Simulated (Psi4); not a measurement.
# GeH2 (SMILES [GeH2]): CAM-B3LYP/def2-TZVP

What is the vertical singlet–triplet gap of GeH2 at CAM-B3LYP/def2-TZVP? 

The calculation is run with Psi4 1.11.

4 further runs of the same task are left out: 4 set aside as unsound or not needed. Runs told in other sessions of the task aren't counted.

**1. The structure to begin with**

GeH2: 3 atoms, total charge 0, spin state singlet. SMILES: `[GeH2]`. The coordinates come from a PBE0-D4/def2-TZVP relaxation.

Bond lengths: Ge1–H2 1.595 Å, Ge1–H3 1.594 Å. Angles: H2–Ge1–H3 90.6°.

**2. The energy at CAM-B3LYP/def2-TZVP**

job.in reads:

```
memory 1600 mb

molecule geom {
  0 1
  Ge    -0.570100     0.405100    -0.263700
  H      0.783000     0.743600     0.509000
  H     -0.212900    -1.148700    -0.245300
  symmetry c1
}

set puream true
set scf_type pk
set dft_radial_points 99
set dft_spherical_points 590
set d_convergence 0.0001
set e_convergence 0.0001

energy_value, wavefunction = energy('cam-b3lyp/def2-TZVP', return_wfn=True)
```

Started as:

```
$ psi4 job.in job.out -n 1
```

job.out (excerpt; [...] marks lines left out):

```text
[...]
  Running in c1 symmetry.
[...]
  Nuclear repulsion =   21.473702028079785
[...]
  Multiplicity = 1
[...]
  Nalpha       = 17
  Nbeta        = 17
[...]
    Number of basis functions: 60
[...]
   @RKS iter   1: -2076.79144991450585   -2.15195e+00   5.01491e-02 ADIIS/DIIS
[...]
   @RKS iter   6: -2078.26281479760655   -4.55083e-06   1.20773e-05 DIIS
[...]
    Orbital Energies [Eh]
    ---------------------
    Doubly Occupied:
       1A   -398.814052     2A    -49.850852     3A    -44.376246
       4A    -44.372237     5A    -44.371285     6A     -6.293293
       7A     -4.474850     8A     -4.462451     9A     -4.459202
      10A     -1.295510    11A     -1.292104    12A     -1.289412
      13A     -1.281782    14A     -1.279090    15A     -0.592801
      16A     -0.374336    17A     -0.300922
[...]
  @RKS Final Energy: -2078.26281479760655
   => Energetics <=
    Nuclear Repulsion Energy =             21.4737020280797850
    One-Electron Energy =               -2938.1723899025314495
    Two-Electron Energy =                 900.6688759202096435
    DFT Exchange-Correlation Energy =     -62.2330028433645666
    Empirical Dispersion Energy =           0.0000000000000000
    VV10 Nonlocal Energy =                  0.0000000000000000
    Total Energy =                      -2078.2628147976060973
[...]
 Multipole Moments:
 ------------------------------------------------------------------------------------
     Multipole            Electronic (a.u.)      Nuclear  (a.u.)        Total (a.u.)
 ------------------------------------------------------------------------------------
 L = 1.  Multiply by 2.5417464519 to convert [e a0] to [Debye]
 Dipole X            :         -2.0246948            1.9501117           -0.0745830
 Dipole Y            :          1.3148048           -1.2664574            0.0483475
 Dipole Z            :          0.0000000           -0.0000000            0.0000000
 Magnitude           :                                                    0.0888825
[...]
```

Run time: 3.3 s. Hardware: 1 thread of Intel Xeon 6975P-C (Granite Rapids), shared host; peak memory 0.55 GiB.

**3. The triplet at the same level**

input.dat reads:

```
memory 1.6 GB

molecule geom {
  0 3
  Ge    -0.570100     0.405100    -0.263700
  H      0.783000     0.743600     0.509000
  H     -0.212900    -1.148700    -0.245300
  units angstrom
  symmetry c1
}

set {
  reference uks
  puream true
  scf_type pk
  dft_radial_points 99
  dft_spherical_points 590
  d_convergence 0.0001
  e_convergence 0.0001
  maxiter 100
}

e = energy("cam-b3lyp/def2-TZVP")
```

Started as:

```
$ psi4 -n 1 input.dat output.dat
```

output.dat (excerpt; [...] marks lines left out):

```text
[...]
  Running in c1 symmetry.
[...]
  Nuclear repulsion =   21.473702028079785
[...]
  Multiplicity = 3
[...]
  Nalpha       = 18
  Nbeta        = 16
[...]
    Number of basis functions: 60
[...]
   @UKS iter   1: -2076.70621952681131   -2.06672e+00   5.03901e-02 ADIIS/DIIS
[...]
   @UKS iter   6: -2078.20602345576390   -3.28581e-05   3.80994e-05 DIIS
[...]
   @S^2 Observed:                2.002875105E+00
[...]
    Orbital Energies [Eh]
    ---------------------
    Alpha Occupied:
       1A   -398.818648     2A    -49.855058     3A    -44.378614
       4A    -44.378429     5A    -44.376760     6A     -6.299231
       7A     -4.473578     8A     -4.472919     9A     -4.469270
      10A     -1.296075    11A     -1.295664    12A     -1.295389
      13A     -1.292066    14A     -1.291757    15A     -0.622650
      16A     -0.396415    17A     -0.352881    18A     -0.245784
    Alpha Virtual:
      19A      0.054208    20A      0.079947    21A      0.194865
      22A      0.212147    23A      0.216075    24A      0.224130
      25A      0.243551    26A      0.308391    27A      0.353612
[...]
  @UKS Final Energy: -2078.20602345576390
   => Energetics <=
    Nuclear Repulsion Energy =             21.4737020280797850
    One-Electron Energy =               -2937.9576813492567453
    Two-Electron Energy =                 900.4927791215937987
    DFT Exchange-Correlation Energy =     -62.2148232561807717
    Empirical Dispersion Energy =           0.0000000000000000
    VV10 Nonlocal Energy =                  0.0000000000000000
    Total Energy =                      -2078.2060234557638978
  UHF NO Occupations:
  HONO-2 :   16  A 1.9992272
  HONO-1 :   17  A 1.0000000
[...]
 Multipole Moments:
 ------------------------------------------------------------------------------------
     Multipole            Electronic (a.u.)      Nuclear  (a.u.)        Total (a.u.)
 ------------------------------------------------------------------------------------
 L = 1.  Multiply by 2.5417464519 to convert [e a0] to [Debye]
 Dipole X            :         -2.1429944            1.9501117           -0.1928827
 Dipole Y            :          1.3916768           -1.2664574            0.1252194
 Dipole Z            :          0.0000000           -0.0000000            0.0000000
 Magnitude           :                                                    0.2299644
[...]
```

Wall time 4.2 s (1 thread of Intel Xeon 6975P-C (Granite Rapids), shared host); peak memory 0.55 GiB.

**4. What came out**

At CAM-B3LYP/def2-TZVP:

| quantity | value |
| --- | --- |
| singlet: total energy | -2078.26281 Eh |
| singlet: dipole moment | 0.23 D |
| singlet: HOMO energy | -8.19 eV |
| singlet: LUMO energy | -1.97 eV |
| singlet: HOMO–LUMO gap | 6.22 eV |
| triplet: total energy | -2078.20602 Eh |
| triplet: dipole moment | 0.58 D |
| triplet: HOMO energy (highest over α and β) | -6.69 eV |
| triplet: LUMO energy (lowest over α and β) | -3.59 eV |
| triplet: ⟨S²⟩ | 2.003 |
| vertical energy of the triplet above the singlet | 1.545 eV |

What this shows: At this shape the triplet lies 1.55 eV (36 kcal/mol) above the singlet.
